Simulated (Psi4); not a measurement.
# UBP86/def2-SV(P) run of GeCNClF (SMILES N#[C][Ge]([F])[Cl])

What is the vertical doublet–quartet gap of GeCNClF at UBP86/def2-SV(P)? 

The results are computed with Psi4 1.11.

## 1. The molecule

GeCNClF has 5 atoms, charge 0, and is taken as a doublet. As SMILES, `N#[C][Ge]([F])[Cl]`. The coordinates come from a PBE0-D4/def2-TZVP relaxation.

Bond lengths: N1–C2 1.153 Å, C2–Ge3 1.929 Å, Ge3–F4 1.725 Å, Ge3–Cl5 2.128 Å. Angles: N1–C2–Ge3 173.2°, C2–Ge3–F4 104.9°, C2–Ge3–Cl5 108.6°, F4–Ge3–Cl5 108.1°.

## 2. A single-point energy at UBP86/def2-SV(P)

The input, cclfgen.py:

```python
import psi4

psi4.set_memory('1600 MB')
psi4.set_num_threads(1)
psi4.set_output_file('run.log', False)

mol = psi4.geometry("""
0 2
N      1.169800    -1.332900     1.557000
C      0.647700    -0.755000     0.707300
Ge    -0.063200     0.127200    -0.853400
F     -1.722100    -0.343000    -0.913400
Cl     0.017500     2.230100    -0.539000
symmetry c1
""")

psi4.set_options(dict(reference='uks', puream=True, scf_type='pk', dft_radial_points=99, dft_spherical_points=590, maxiter=100))

e, wfn = psi4.energy("bp86/def2-SV(P)", return_wfn=True)
print(f'bp86/def2-SV(P) energy: {e:.10f} Eh')
```

On the command line:

```
$ python cclfgen.py
```

run.log:

```text
[...]
  Running in c1 symmetry.
[...]
  Nuclear repulsion =  409.391810612873996
[...]
  Multiplicity = 2
[...]
  Nalpha       = 36
  Nbeta        = 35
[...]
    Number of basis functions: 92
[...]
   @UKS iter   1: -2727.99780468164454   -1.73769e+00   2.75994e-02 DIIS/ADIIS
[...]
   @UKS iter  12: -2729.67360261545809   -4.05089e-08   4.22796e-07 DIIS
[...]
   @S^2 Observed:                7.512717219E-01
[...]
    Orbital Energies [Eh]
    ---------------------
    Alpha Occupied:
       1A   -397.235540     2A   -100.737461     3A    -49.261569
       4A    -43.888496     5A    -43.887661     6A    -43.887508
       7A    -24.305397     8A    -14.045863     9A     -9.967080
      10A     -9.222169    11A     -7.051441    12A     -7.043055
      13A     -7.042154    14A     -6.066963    15A     -4.286423
      16A     -4.284926    17A     -4.283787    18A     -1.204432
      19A     -1.193477    20A     -1.191561    21A     -1.190809
      22A     -1.189690    23A     -1.061972    24A     -0.846877
      25A     -0.789212    26A     -0.572743    27A     -0.455108
      28A     -0.421488    29A     -0.394250    30A     -0.372693
      31A     -0.349343    32A     -0.343676    33A     -0.334424
      34A     -0.327619    35A     -0.320569    36A     -0.250826
[...]
  @UKS Final Energy: -2729.67360261545809
   => Energetics <=
    Nuclear Repulsion Energy =            409.3918106128739964
    One-Electron Energy =               -4607.9322371889120404
    Two-Electron Energy =                1599.2054220449090280
    DFT Exchange-Correlation Energy =    -130.3385980843290497
    Empirical Dispersion Energy =           0.0000000000000000
    VV10 Nonlocal Energy =                  0.0000000000000000
    Total Energy =                      -2729.6736026154580941
  UHF NO Occupations:
  HONO-2 :   34  A 1.9999300
  HONO-1 :   35  A 1.9996013
[...]
 Multipole Moments:
 ------------------------------------------------------------------------------------
     Multipole            Electronic (a.u.)      Nuclear  (a.u.)        Total (a.u.)
 ------------------------------------------------------------------------------------
 L = 1.  Multiply by 2.5417464519 to convert [e a0] to [Debye]
 Dipole X            :         -1.1719469            1.2758956            0.1039487
 Dipole Y            :         -0.5965921            0.9737854            0.3771934
 Dipole Z            :         -5.1906595            4.3130105           -0.8776490
 Magnitude           :                                                    0.9609099
[...]
```

On the terminal:

```text
bp86/def2-SV(P) energy: -2729.6736026155 Eh
```

Wall time 8.1 s (1 thread of Intel Xeon 6975P-C (Granite Rapids), shared host); peak memory 0.87 GiB.

## 3. The quartet

The input, calc.py:

```python
import psi4

psi4.set_memory('1600 MB')
psi4.set_num_threads(1)
psi4.core.set_output_file('psi4.out', False)

mol = psi4.geometry("""
0 4
N      1.169800    -1.332900     1.557000
C      0.647700    -0.755000     0.707300
Ge    -0.063200     0.127200    -0.853400
F     -1.722100    -0.343000    -0.913400
Cl     0.017500     2.230100    -0.539000
units angstrom
symmetry c1
""")

options = {'basis': 'def2-SV(P)', 'reference': 'uks', 'puream': True, 'scf_type': 'pk', 'dft_radial_points': 99, 'dft_spherical_points': 590, 'maxiter': 100}
psi4.set_options(options)

e = psi4.energy('BP86')
print('E =', round(e, 9))
```

On the command line:

```
$ python calc.py
```

psi4.out:

```text
[...]
  Running in c1 symmetry.
[...]
  Nuclear repulsion =  409.391810612873996
[...]
  Multiplicity = 4
[...]
  Nalpha       = 37
  Nbeta        = 34
[...]
    Number of basis functions: 92
[...]
   @UKS iter   1: -2727.16733969132292   -9.07226e-01   2.90005e-02 ADIIS/DIIS
[...]
   @UKS iter  28: -2729.45188634851593   -2.39943e-08   3.63315e-07 DIIS
[...]
   @S^2 Observed:                3.753477702E+00
[...]
    Orbital Energies [Eh]
    ---------------------
    Alpha Occupied:
       1A   -397.214920     2A   -100.747950     3A    -49.240886
       4A    -43.868134     5A    -43.867043     6A    -43.866418
       7A    -24.292241     8A    -14.064376     9A     -9.994336
      10A     -9.232982    11A     -7.060739    12A     -7.056343
      13A     -7.052727    14A     -6.047067    15A     -4.267336
      16A     -4.264391    17A     -4.263768    18A     -1.184765
      19A     -1.173925    20A     -1.172830    21A     -1.171238
      22A     -1.169692    23A     -1.048813    24A     -0.901175
      25A     -0.799589    26A     -0.568066    27A     -0.453501
      28A     -0.423446    29A     -0.399291    30A     -0.387710
      31A     -0.372775    32A     -0.368140    33A     -0.350210
      34A     -0.341671    35A     -0.334057    36A     -0.246638
[...]
  @UKS Final Energy: -2729.45188634851593
   => Energetics <=
    Nuclear Repulsion Energy =            409.3918106128739964
    One-Electron Energy =               -4608.0120340683597533
    Two-Electron Energy =                1599.5307240838546932
    DFT Exchange-Correlation Energy =    -130.3623869768850341
    Empirical Dispersion Energy =           0.0000000000000000
    VV10 Nonlocal Energy =                  0.0000000000000000
    Total Energy =                      -2729.4518863485159272
  UHF NO Occupations:
  HONO-2 :   35  A 1.0000000
  HONO-1 :   36  A 1.0000000
[...]
 Multipole Moments:
 ------------------------------------------------------------------------------------
     Multipole            Electronic (a.u.)      Nuclear  (a.u.)        Total (a.u.)
 ------------------------------------------------------------------------------------
 L = 1.  Multiply by 2.5417464519 to convert [e a0] to [Debye]
 Dipole X            :         -1.0456449            1.2758956            0.2302507
 Dipole Y            :         -0.3983534            0.9737854            0.5754321
 Dipole Z            :         -4.9022526            4.3130105           -0.5892420
 Magnitude           :                                                    0.8551863
[...]
```

On the terminal:

```text
E = -2729.451886349
```

Run time: 15 s. Hardware: 1 thread of Intel Xeon 6975P-C (Granite Rapids), shared host; peak memory 0.87 GiB.

## 4. Outcome

At UBP86/def2-SV(P):

```
                                        quantity           value
                           doublet: total energy  -2729.67360 Eh
                          doublet: dipole moment          2.44 D
     doublet: HOMO energy (highest over α and β)        -6.83 eV
      doublet: LUMO energy (lowest over α and β)        -5.71 eV
                                   doublet: ⟨S²⟩           0.751
                           quartet: total energy  -2729.45189 Eh
                          quartet: dipole moment          2.17 D
     quartet: HOMO energy (highest over α and β)        -3.15 eV
                                   quartet: ⟨S²⟩           3.753
vertical energy of the quartet above the doublet        6.033 eV
```

What this shows: At this shape the quartet lies 6.03 eV (139 kcal/mol) above the doublet.
